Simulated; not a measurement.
**SiB3: one candidate structure**

Aim: relax SiB3 from this start, Cu3Au (L1_2) type (Pm-3m, No. 221), and see where it ends.

Method: DFT PBE, scalar-relativistic, plane waves, PAW.

## (1) Starting point

It takes space group Pm-3m (No. 221, cubic). Conventional cell: a = 3.225 Å, b = 3.225 Å, c = 3.225 Å, α = 90.00°, β = 90.00°, γ = 90.00°. Si (site symmetry m-3m) has 12 B at 2.28 Å as nearest neighbours. B (site symmetry 4/mmm) is surrounded by 4 Si at 2.28 Å and 8 B at 2.28 Å.

As a file:

```cif
data_structure
_symmetry_space_group_name_H-M 'Pm-3m'
_symmetry_Int_Tables_number 221
_cell_length_a 3.2248
_cell_length_b 3.2248
_cell_length_c 3.2248
_cell_angle_alpha 90.000
_cell_angle_beta 90.000
_cell_angle_gamma 90.000
_cell_volume 33.54
loop_
_atom_site_label
_atom_site_type_symbol
_atom_site_symmetry_multiplicity
_atom_site_Wyckoff_symbol
_atom_site_fract_x
_atom_site_fract_y
_atom_site_fract_z
_atom_site_occupancy
Si1 Si 1 a 0.00000 0.00000 0.00000 1
B1 B 3 c 0.00000 0.50000 0.50000 1
```

## (2) Probe: one point at the start

input.yaml reads:

```yaml
crystal:
  lattice:
    - [3.2248248117, 0.0, 0.0]
    - [0.0, 3.2248248117, 0.0]
    - [0.0, 0.0, 3.2248248117]
  atoms:
    - { symbol: Si, position: [0.0, 0.0, 0.0] }
    - { symbol: B, position: [0.0, 0.5, 0.5] }
    - { symbol: B, position: [0.5, 0.0, 0.5] }
    - { symbol: B, position: [0.5, 0.5, 0.0] }
basis:
  ecutwfc: 420
kpoints:
  mp_grid: { grid: [6, 6, 6] }
hamiltonian:
  xc: pbe
scf:
  occupations: { method: gaussian, width: 0.1 }
  lower_state_search: "off"
output:
  forces: true
  stress: true
  eigenvalues: true
```

Started as:

```console
dft run input.yaml --threads 1 --pin off --max-ram 2560MiB --backend cpu --events-out ev --progress --plain --runs-dir out
```

The log of the run, shortened:

```text
[...]
SCF converged after 6 iterations
Free energy (F): -1097.880273 eV
[...]
E sigma→0 (E₀):  -1097.875699 eV
Entropy (-TS):   -0.009146 eV (-2.287 meV/atom)
Fermi energy:    12.204235 eV
[...]
--- Forces (eV/Å), atoms counted from 1 ---
  atom   1  Si    -0.00000000    -0.00000000     0.00000000
  atom   2  B      0.00000000    -0.00000000    -0.00000000
  atom   3  B      0.00000000     0.00000000    -0.00000000
  atom   4  B      0.00000000    -0.00000000     0.00000000
[...]
--- Stress (GPa, compression-positive) ---
      -15.774727       0.000000       0.000000
       -0.000000     -15.774727      -0.000000
        0.000000       0.000000     -15.774727
  P = ⅓ Tr σ = -15.7747 GPa (-157.747 kbar)
--- Band table (eV; the first three rows and the last of 20) ---
  k-point 0: bands = ["-4.5540", "6.1719", "6.1719", "6.1719", "9.4551", "9.4551", "11.2964", "15.8784", "15.8784", "15.8784", "17.8612"]
[...]
```

It took 0.58 s on 1 thread of Arm Neoverse V2, shared host; peak memory 0.26 GiB.

Read-out: pressure -15.8 GPa, largest force 0.00 eV/Å, gap on this mesh none (metal). With stress or forces this large, a rough relaxation on a coarse mesh goes ahead of the careful one.

## (3) Rough relaxation on the coarse mesh

Changes to input.yaml since step 2:

```diff
@@ -23 +23,6 @@
   eigenvalues: true
+relax:
+  adjacent_minimum: "off"
+  f_tol: 0.04
+  max_steps: 70
+  cell: { stress_tol: 0.4 }
```

Started as:

```console
dft run input.yaml --threads 1 --pin off --max-ram 2560MiB --backend cpu --events-out ev --progress --plain --runs-dir out
```

The log of the run:

```text
Warning: RAYON_NUM_THREADS=1 ignored (pool sized by the plan → 1); use --threads N
Engine: dft, aarch64-unknown-linux-gnu
Pseudopotentials: kind: paw
Pseudopotential: Si, paw, valence charge 4, recommended cutoff 420 eV (normal), Si.paw
Pseudopotential: B, paw, valence charge 3, recommended cutoff 420 eV (normal), B.paw
Functional definition: PBE
  parameter kappa = 0.804
  parameter beta = 0.06672455060314922
  exchange = pbe_x(kappa = kappa, mu = beta*pi^2/3)
  correlation = pbe_c(beta = beta)
Crystal: 4 atoms, lattice volume = 33.537 Å³
Basis set: ecut = 420 eV, 691 PW (Γ), exchange–correlation on 48×48×48 points (8 copies of the dense FFT grid, shifted against one another)
Bands: 11, of which v1, the nominal top of the filled ones, is band 7 counted from 1 (6 counted from 0)
Symmetry: 48 space group operations
Space group: Pm-3m (ITA 221), of the structure as read, at distance tolerance 3.2e-5 Å
k-points: 20 of 216
Non-local potential: Si, projectors of the file, l = 0: 2, l = 1: 2, l = 2: 2
Non-local potential: B, projectors of the file, l = 0: 2, l = 1: 2, l = 2: 1
PAW form: soft (Blöchl's): semilocal exchange-correlation on the pseudo side does not see the compensation charge
PAW one-centre angular grid: Si, 110 points (default); XC on 64 Gauss nodes
PAW one-centre angular grid: B, 110 points (default); XC on 64 Gauss nodes
Initial density: superposition of atomic densities (neutral atoms: chi_scale 0, normalization atom), corrected by the library's trained network
Initial wavefunctions: pseudopotential atomic-orbital guess
Functional: x = pbe(κ = 0.804, μ = 0.2195149727645171), c = pbe(β = 0.06672455060314922)
SCF iter   1: F=—  HF=-1097.881453 eV  |F-HF|=—  |Δ(HF+E_count)|=         —  Δρ=3.58e-3  dr2=4.94e-3  ethr=1.77e-3  ⟨swp⟩=5.5  Hψ=1429  notcnv=0
preconditioner: auto → none  [insulator: Δε(μ)=0.158 eV  Ē_g=10.146 eV  σ=0.100 eV  W_gap=0.73  n_scr=6 (ndim 8)  ℏωp=23.1 eV  f_vac=0.000  D(μ)=1.72/eV (n_scr^D=18)  ε∞_Penn≈6.2]
SCF iter   2: F=—  HF=-1097.880209 eV  |F-HF|=—  |Δ(HF+E_count)|=   1.24e-3  Δρ=1.17e-3  dr2=2.39e-4  ethr=3.80e-5  ⟨swp⟩=2.0  Hψ=479  notcnv=0
SCF iter   3: F=—  HF=-1097.880230 eV  |F-HF|=—  |Δ(HF+E_count)|=   2.08e-5  Δρ=5.61e-4  dr2=4.75e-5  ethr=1.84e-6  ⟨swp⟩=1.2  Hψ=229  notcnv=0
SCF iter   4: F=—  HF=-1097.880272 eV  |F-HF|=—  |Δ(HF+E_count)|=   4.28e-5  Δρ=3.20e-5  dr2=1.66e-7  ethr=3.66e-7  ⟨swp⟩=1.0  Hψ=214  notcnv=0
iter 5 did not close the SCF: its close was put off for the readings that it lacked (scf_convergence_deferred on its scf_iter line)
SCF iter   5: F=-1097.880273 eV  HF=-1097.880273 eV  |F-HF|=2.73e-10  |Δ(HF+E_count)|=   5.69e-8  Δρ=2.92e-6  dr2=9.61e-10  ethr=1.27e-9  ⟨swp⟩=2.4  Hψ=346  notcnv=0
SCF iter   6: F=-1097.880273 eV  HF=-1097.880273 eV  |F-HF|=4.77e-12  |Δ(HF+E_count)|=  6.35e-10  Δρ=2.67e-7  dr2=8.86e-12  ethr=7.39e-12  ⟨swp⟩=1.9  Hψ=725  notcnv=0
SCF 1 converged in 6 iterations: F = -1097.880273 eV  dr2 = 8.86e-12
relax step   1: F+E_penalty+E_count = -1097.88027255 eV  Δ(F+E_penalty+E_count) = +0.000e0 eV  max|allowed force component| = 1.003e-29 eV/Å  Δτ_max = 0.0000 Å  P = -15.775 GPa  Ω = 33.537 Å³  (6 SCF iters, dr2 threshold 1.00e-7 eV, accepted)
Crystal: 4 atoms, lattice volume = 31.811 Å³
Basis set: ecut = 420 eV, 619 PW (Γ), exchange–correlation on 48×48×48 points (8 copies of the dense FFT grid, shifted against one another)
Initial density: handed on by an earlier stage of this run
Initial wavefunctions: those handed on with the density
iter 1 solved again at ethr=1.97e-5 eV; its pass at ethr=3.10e-3 eV (dr2=2.55e-3 eV) is discarded
SCF iter   1: F=—  HF=-1098.013356 eV  |F-HF|=—  |Δ(HF+E_count)|=         —  Δρ=3.00e-3  dr2=2.56e-3  ethr=1.97e-5  ⟨swp⟩=1.0  Hψ=1662  notcnv=0
preconditioner: auto → none  [insulator: Δε(μ)=0.214 eV  Ē_g=10.571 eV  σ=0.100 eV  W_gap=0.85  n_scr=6 (ndim 8)  ℏωp=23.7 eV  f_vac=0.000  D(μ)=0.88/eV (n_scr^D=6)  ε∞_Penn≈6.0]
SCF iter   2: F=—  HF=-1098.012216 eV  |F-HF|=—  |Δ(HF+E_count)|=   1.14e-3  Δρ=1.14e-3  dr2=3.30e-4  ethr=1.97e-5  ⟨swp⟩=2.0  Hψ=354  notcnv=0
SCF iter   3: F=—  HF=-1098.012062 eV  |F-HF|=—  |Δ(HF+E_count)|=   1.55e-4  Δρ=2.20e-4  dr2=2.09e-5  ethr=2.54e-6  ⟨swp⟩=2.5  Hψ=353  notcnv=0
SCF iter   4: F=—  HF=-1098.012053 eV  |F-HF|=—  |Δ(HF+E_count)|=   8.29e-6  Δρ=5.28e-5  dr2=4.85e-7  ethr=1.61e-7  ⟨swp⟩=2.0  Hψ=340  notcnv=0
SCF iter   5: F=-1098.012053 eV  HF=-1098.012053 eV  |F-HF|=7.54e-10  |Δ(HF+E_count)|=   1.93e-7  Δρ=3.04e-6  dr2=1.09e-9  ethr=3.08e-9  ⟨swp⟩=5.0  Hψ=1092  notcnv=0
SCF 2 converged in 5 iterations: F = -1098.012053 eV  dr2 = 1.09e-9
relax step   2: F+E_penalty+E_count = -1098.01205310 eV  Δ(F+E_penalty+E_count) = -1.318e-1 eV  max|allowed force component| = 1.685e-31 eV/Å  Δτ_max = 0.0000 Å  P = -7.705 GPa  Ω = 31.811 Å³  energy of the carried Pulay correction = +2.635e-3 eV  (5 SCF iters, dr2 threshold 4.00e-7 eV, accepted)
Crystal: 4 atoms, lattice volume = 30.322 Å³
iter 1 solved again at ethr=1.78e-5 eV; its pass at ethr=3.10e-3 eV (dr2=2.31e-3 eV) is discarded
SCF iter   1: F=—  HF=-1098.045404 eV  |F-HF|=—  |Δ(HF+E_count)|=         —  Δρ=2.97e-3  dr2=2.32e-3  ethr=1.78e-5  ⟨swp⟩=1.0  Hψ=1649  notcnv=0
preconditioner: auto → none  [insulator: Δε(μ)=0.254 eV  Ē_g=10.984 eV  σ=0.100 eV  W_gap=0.90  n_scr=6 (ndim 8)  ℏωp=24.3 eV  f_vac=0.000  D(μ)=0.66/eV (n_scr^D=0)  ε∞_Penn≈5.9]
SCF iter   2: F=—  HF=-1098.044362 eV  |F-HF|=—  |Δ(HF+E_count)|=   1.04e-3  Δρ=1.13e-3  dr2=3.02e-4  ethr=1.78e-5  ⟨swp⟩=2.0  Hψ=354  notcnv=0
SCF iter   3: F=—  HF=-1098.044216 eV  |F-HF|=—  |Δ(HF+E_count)|=   1.46e-4  Δρ=2.00e-4  dr2=1.54e-5  ethr=2.32e-6  ⟨swp⟩=2.4  Hψ=352  notcnv=0
SCF iter   4: F=-1098.044209 eV  HF=-1098.044209 eV  |F-HF|=1.83e-7  |Δ(HF+E_count)|=   6.18e-6  Δρ=4.81e-5  dr2=3.64e-7  ethr=3.08e-9  ⟨swp⟩=3.9  Hψ=1258  notcnv=0
SCF 3 converged in 4 iterations: F = -1098.044209 eV  dr2 = 3.64e-7
relax step   3: F+E_penalty+E_count = -1098.04420923 eV  Δ(F+E_penalty+E_count) = -3.216e-2 eV  max|allowed force component| = 6.985e-31 eV/Å  Δτ_max = 0.0000 Å  P = +1.694 GPa  Ω = 30.322 Å³  energy of the carried Pulay correction = +5.024e-3 eV  (4 SCF iters, dr2 threshold 4.00e-7 eV, accepted)
Crystal: 4 atoms, lattice volume = 30.580 Å³
iter 1 solved again at ethr=6.08e-7 eV; its pass at ethr=3.10e-3 eV (dr2=7.90e-5 eV) is discarded
SCF iter   1: F=—  HF=-1098.045071 eV  |F-HF|=—  |Δ(HF+E_count)|=         —  Δρ=5.44e-4  dr2=8.24e-5  ethr=6.08e-7  ⟨swp⟩=2.3  Hψ=1516  notcnv=0
preconditioner: auto → none  [insulator: Δε(μ)=0.255 eV  Ē_g=10.916 eV  σ=0.100 eV  W_gap=0.90  n_scr=6 (ndim 8)  ℏωp=24.2 eV  f_vac=0.000  D(μ)=0.67/eV (n_scr^D=0)  ε∞_Penn≈5.9]
SCF iter   2: F=—  HF=-1098.045060 eV  |F-HF|=—  |Δ(HF+E_count)|=   1.06e-5  Δρ=2.00e-4  dr2=1.02e-5  ethr=6.08e-7  ⟨swp⟩=2.1  Hψ=356  notcnv=0
SCF iter   3: F=—  HF=-1098.045055 eV  |F-HF|=—  |Δ(HF+E_count)|=   5.58e-6  Δρ=3.59e-5  dr2=4.95e-7  ethr=7.84e-8  ⟨swp⟩=2.5  Hψ=353  notcnv=0
SCF iter   4: F=-1098.045055 eV  HF=-1098.045055 eV  |F-HF|=7.24e-9  |Δ(HF+E_count)|=   2.08e-7  Δρ=8.70e-6  dr2=1.17e-8  ethr=3.08e-9  ⟨swp⟩=5.0  Hψ=1100  notcnv=0
SCF 4 converged in 4 iterations: F = -1098.045055 eV  dr2 = 1.17e-8
relax step   4: F+E_penalty+E_count = -1098.04505468 eV  Δ(F+E_penalty+E_count) = -8.454e-4 eV  max|allowed force component| = 4.191e-31 eV/Å  Δτ_max = 0.0000 Å  P = -0.108 GPa  Ω = 30.580 Å³  energy of the carried Pulay correction = +4.602e-3 eV  (4 SCF iters, dr2 threshold 4.00e-7 eV, accepted)
Initial wavefunctions: pseudopotential atomic-orbital guess (no wavefunctions were taken with the density)
iter 1 solved again at ethr=6.65e-8 eV; its pass at ethr=3.10e-3 eV (dr2=8.65e-6 eV) is discarded
SCF iter   1: F=—  HF=-1098.041783 eV  |F-HF|=—  |Δ(HF+E_count)|=         —  Δρ=2.02e-4  dr2=1.27e-6  ethr=6.65e-8  ⟨swp⟩=3.0  Hψ=2071  notcnv=0
preconditioner: auto → none  [insulator: Δε(μ)=0.255 eV  Ē_g=10.915 eV  σ=0.100 eV  W_gap=0.90  n_scr=6 (ndim 8)  ℏωp=24.2 eV  f_vac=0.000  D(μ)=0.67/eV (n_scr^D=0)  ε∞_Penn≈5.9]
SCF iter   2: F=—  HF=-1098.041814 eV  |F-HF|=—  |Δ(HF+E_count)|=   3.08e-5  Δρ=1.04e-4  dr2=3.40e-7  ethr=9.77e-9  ⟨swp⟩=2.0  Hψ=346  notcnv=0
SCF iter   3: F=—  HF=-1098.041816 eV  |F-HF|=—  |Δ(HF+E_count)|=   1.91e-6  Δρ=6.49e-6  dr2=1.99e-8  ethr=2.61e-9  ⟨swp⟩=2.0  Hψ=347  notcnv=0
SCF iter   4: F=-1098.041816 eV  HF=-1098.041816 eV  |F-HF|=9.30e-11  |Δ(HF+E_count)|=   5.55e-9  Δρ=1.38e-6  dr2=3.29e-10  ethr=1.97e-11  ⟨swp⟩=4.7  Hψ=820  notcnv=0
SCF 5 converged in 4 iterations: F = -1098.041816 eV  dr2 = 3.29e-10
relax step   5: F+E_penalty+E_count = -1098.04181581 eV  Δ(F+E_penalty+E_count) = +3.239e-3 eV  max|allowed force component| = 1.440e-30 eV/Å  Δτ_max = 0.0000 Å  P = -0.255 GPa  Ω = 30.580 Å³  stress off target by 2.55e-1 GPa  SCF on the basis re-selected at this cell (its energy is not comparable with the rows above)  (4 SCF iters)
basis re-selected at this cell: Δ(F+E_penalty+E_count) = +3.239e-3 eV, ΔP = -0.147 GPa vs the last step (what re-selecting the basis moved, of the pressure what is left beyond the Pulay correction that the steps carried, after the strain that the cell walked since its last selection, with what the two solves' SCF thresholds leave and, on support functions, any second-order correction that the steps lacked; it is no measure of the basis error at this ecutwfc). This SCF's stress stands 2.55e-1 GPa from its target on what of the cell is left free (relax.cell.stress_tol is 4.00e-1 GPa) and its largest allowed force component is 1.44e-30 eV/Å (relax.f_tol is 4.00e-2 eV/Å): within both
SCF converged after 4 iterations
Free energy (F): -1098.041816 eV
Harris-Foulkes:  -1098.041816 eV  (|F-HF|=9.30e-11)
Internal energy: -1098.038482 eV  (E = F + TS)
E sigma→0 (E₀):  -1098.040149 eV
Entropy (-TS):   -0.003334 eV (-0.833 meV/atom)
Fermi energy:    13.576725 eV
--- Per-component energies (eV) ---
  E_band       = 81.680771
  E_kinetic    = 187.078123
  E_local      = 4.077266  (includes V_loc(G=0)·N_el)
  E_nonlocal   = 59.427437
  E_hartree    = 2.371630
  E_xc         = -153.427519
  E_vxc        = -163.940020  (∫ρ·V_xc dr)
  E_paw        = -747.678071  (= ΣΔE_a)
  E_vpaw       = -9.705259  (= ΣTr[D̂ρ^β])
  E_aug_tail   = 0.000000  (compensation charges beyond the density's cutoff)
  E_ewald      = -449.887349
  E_smearing   = -0.003334  (= −TS)
  E_closure    = -0.000000  (closes the sum)
  Σ components = -1098.041816   (vs F -1098.041816, Δ=0.00e0)
--- Forces (eV/Å), atoms counted from 1 ---
  atom   1  Si     0.00000000     0.00000000    -0.00000000
  atom   2  B      0.00000000    -0.00000000     0.00000000
  atom   3  B     -0.00000000     0.00000000     0.00000000
  atom   4  B      0.00000000    -0.00000000     0.00000000
  max |Σ_I F_I| component: 1.87e-30 eV/Å
--- Stress (GPa, compression-positive) ---
       -0.254578       0.000000      -0.000000
       -0.000000      -0.254578      -0.000000
       -0.000000      -0.000000      -0.254578
  P = ⅓ Tr σ = -0.2546 GPa (-2.546 kbar)
--- Band table (eV; the first three rows and the last of 20) ---
  k-point 0: bands = ["-4.1496", "7.0623", "7.0623", "7.0623", "10.8122", "10.8122", "13.0032", "17.5035", "17.5035", "17.5035", "19.7670"]
  k-point 1: bands = ["-3.7823", "4.7307", "7.4463", "7.4463", "11.0078", "12.1379", "14.9329", "16.0279", "16.0279", "16.7634", "18.8674"]
  k-point 2: bands = ["-2.6885", "1.6825", "8.5873", "8.5873", "11.5199", "13.1130", "13.1130", "13.1964", "15.3914", "17.0736", "19.4611"]
  k-point 19: bands = ["4.4458", "4.4458", "4.4458", "5.2559", "6.8428", "6.8428", "6.8428", "7.4076", "23.0680", "23.0680", "23.0680"]
--- Relaxed structure (4 steps of the walk, 4 accepted, 1 SCFs on fresh bases) ---
  F+E_penalty+E_count = -1098.04181581 eV   max|allowed force component| = 1.440e-30 eV/Å   (the final SCF, on the basis selected at the relaxed cell)
  cell:  # Å, volume = 30.5800 Å³
    - [3.1271299356757116, 9.62964972193618e-34, 0.0]
    - [5.7777898331617076e-34, 3.1271299356757116, 6.419766481290786e-35]
    - [-2.5679065925163143e-34, 6.419766481290786e-35, 3.127129935675712]
  atoms:
    - { symbol: Si, position: [-7.763860283571373e-34, 9.953667030220289e-35, 6.967566921154373e-35] }
    - { symbol: B, position: [9.953667030221033e-35, 0.5, 0.49999999999999994] }
    - { symbol: B, position: [0.5, 1.7916600654395913e-34, 0.49999999999999994] }
    - { symbol: B, position: [0.5, 0.5, 2.9861001090658397e-35] }
```

Wall time 2.8 s (1 thread of Arm Neoverse V2, shared host); peak memory 0.27 GiB.

The steps of the relaxation:

| step | E - E(step 1) (eV/cell) | largest force component (eV/Å) | pressure (GPa) | volume (Å³) |
| --- | --- | --- | --- | --- |
| 1 | 0.0000 | 0.0000 | -15.77 | 33.54 |
| 2 | -0.1318 | 0.0000 | -7.70 | 31.81 |
| 3 | -0.1639 | 0.0000 | 1.69 | 30.32 |
| 4 | -0.1648 | 0.0000 | -0.11 | 30.58 |
| 5 | -0.1615 | 0.0000 | -0.25 | 30.58 |

Step 1 is the start. Step 5 repeats the geometry before it on a plane-wave basis chosen anew for that cell, so its energy need not be comparable with the rows above.

|  | before | after | change |
| --- | --- | --- | --- |
| a (Å) | 3.225 | 3.127 | -3.0 % |
| b (Å) | 3.225 | 3.127 | -3.0 % |
| c (Å) | 3.225 | 3.127 | -3.0 % |
| volume (Å³/atom) | 8.38 | 7.65 | -8.8 % |
| shortest distance (Å) | 2.280 | 2.211 | -3.0 % |
| space group (0.01 Å) | Pm-3m | Pm-3m | same |

Forces and stress were held to the start's 48 operations: a distortion of lower symmetry was not tested.

## (4) Full relaxation

input.yaml reads:

```yaml
crystal:
  lattice:
    - [3.1271299357, 0.0, 0.0]
    - [0.0, 3.1271299357, 0.0]
    - [0.0, 0.0, 3.1271299357]
  atoms:
    - { symbol: Si, position: [0.0, 0.0, 0.0] }
    - { symbol: B, position: [0.0, 0.5, 0.5] }
    - { symbol: B, position: [0.5, 0.0, 0.5] }
    - { symbol: B, position: [0.5, 0.5, 0.0] }
basis:
  ecutwfc: 420
kpoints:
  mp_grid: { grid: [14, 14, 14] }
hamiltonian:
  xc: pbe
scf:
  occupations: { method: gaussian, width: 0.1 }
output:
  forces: true
  stress: true
  eigenvalues: true
relax:
  adjacent_minimum: "off"
  f_tol: 0.01
  max_steps: 80
  cell: { stress_tol: 0.05 }
```

Started as:

```console
dft run input.yaml --threads 1 --pin off --max-ram 2560MiB --backend cpu --events-out ev --progress --plain --runs-dir out
```

The log of the run, shortened:

```text
Warning: RAYON_NUM_THREADS=1 ignored (pool sized by the plan → 1); use --threads N
[...]
[... 4 set-up lines as earlier in the session ...]
[...]
Crystal: 4 atoms, lattice volume = 30.580 Å³
[...]
  cell:  # Å, volume = 30.4655 Å³
    - [3.123220681545766, -1.925929944387236e-34, -8.024708101613482e-36]
    - [-1.925929944387236e-34, 3.123220681545766, -6.018531076210112e-36]
    - [-1.6049416203226965e-35, -6.018531076210112e-36, 3.123220681545766]
  atoms:
    - { symbol: Si, position: [2.480953102432434e-37, 1.1527660879598786e-37, 8.01924235102001e-38] }
    - { symbol: B, position: [2.4809531023478082e-37, 0.5, 0.5] }
    - { symbol: B, position: [0.5, -1.052525558586374e-37, 0.5] }
    - { symbol: B, position: [0.5, 0.5, -8.019242351071045e-38] }
```

Wall time 8.8 s (1 thread of Arm Neoverse V2, shared host); peak memory 0.32 GiB.

The steps of the relaxation:

| step | energy from step 1 (eV/cell) | largest force component (eV/Å) | pressure (GPa) | volume (Å³) |
| --- | --- | --- | --- | --- |
| 1 | 0.0000 | 0.0000 | -0.70 | 30.58 |
| 2 | -0.0003 | 0.0000 | -0.39 | 30.53 |
| 3 | -0.0004 | 0.0000 | 0.00 | 30.47 |
| 4 | -0.0003 | 0.0000 | 0.00 | 30.47 |

Step 1 is the start. Step 4 repeats the geometry before it on a plane-wave basis chosen anew for that cell, so its energy need not be comparable with the rows above.

|  | before | after | change |
| --- | --- | --- | --- |
| a (Å) | 3.127 | 3.123 | -0.1 % |
| b (Å) | 3.127 | 3.123 | -0.1 % |
| c (Å) | 3.127 | 3.123 | -0.1 % |
| volume (Å³/atom) | 7.65 | 7.62 | -0.4 % |
| shortest distance (Å) | 2.211 | 2.208 | -0.1 % |
| space group (0.01 Å) | Pm-3m | Pm-3m | same |

Forces and stress were held to the start's 48 operations: a distortion of lower symmetry was not tested.

## (5) Variant: ecutwfc 22.0 Ry, mp_grid.grid [11, 11, 11], preconditioner ldos

Changes to input.yaml since step 4:

```diff
@@ -11,5 +11,5 @@
 basis:
-  ecutwfc: 420
+  ecutwfc: "22.0 Ry"
 kpoints:
-  mp_grid: { grid: [14, 14, 14] }
+  mp_grid: { grid: [11, 11, 11] }
 hamiltonian:
@@ -18,6 +18,7 @@
   occupations: { method: gaussian, width: 0.1 }
+  mixing: { preconditioner: ldos }
 output:
   forces: true
+  eigenvalues: true
   stress: true
-  eigenvalues: true
 relax:
```

Started as:

```console
dft run input.yaml --threads 1 --pin off --max-ram 2560MiB --backend cpu --events-out ev --progress --plain --runs-dir out
```

The log of the run, shortened:

```text
Warning: basis.ecutwfc = 299.325248705868 eV is below the records' recommended 420 eV, and the density's cutoff is lower with it unless basis.ecutrho_ratio is high enough to keep the records' density cutoff: compare with a run at a higher cutoff
Warning: RAYON_NUM_THREADS=1 ignored (pool sized by the plan → 1); use --threads N
[...]
[... 4 set-up lines as earlier in the session ...]
[...]
  F+E_penalty+E_count = -1097.93579794 eV   max|allowed force component| = 3.492e-31 eV/Å   (the final SCF, on the basis selected at the relaxed cell)
  cell:  # Å, volume = 30.5852 Å³
    - [3.1273061489833136, 0.0, 1.2037062152420224e-35]
    - [0.0, 3.1273061489833136, 0.0]
    - [1.2037062152420224e-35, 0.0, 3.1273061489833136]
  atoms:
    - { symbol: Si, position: [-1.9578228396071656e-38, -2.5060132346971718e-39, 1.0024052938788687e-38] }
    - { symbol: B, position: [-1.9578228396071567e-38, 0.5, 0.5] }
    - { symbol: B, position: [0.5, 7.518039704091515e-39, 0.5] }
    - { symbol: B, position: [0.5, 0.5, -1.0024052938788776e-38] }
```

It took 2.6 s on 1 thread of Arm Neoverse V2, shared host; peak memory 0.26 GiB.

```csv
run,ending,energy change,pressure (GPa),gap (eV),force (eV/Å),cycles,time
step 4,converged,0,0.0,0.00,0.00,-,8.8 s
variant,converged,+33.8 meV/atom,0.0,0.00,0.00,-,2.6 s
```

More than one kind of setting changed, and this run alone doesn't tell their shares apart. The log warns that the cutoff is under what these potentials recommend, so the shift holds truncation error. Cost: 2.6 s against 8.8 s. The variant is not converged in its settings.

[end of part 1 of 4]
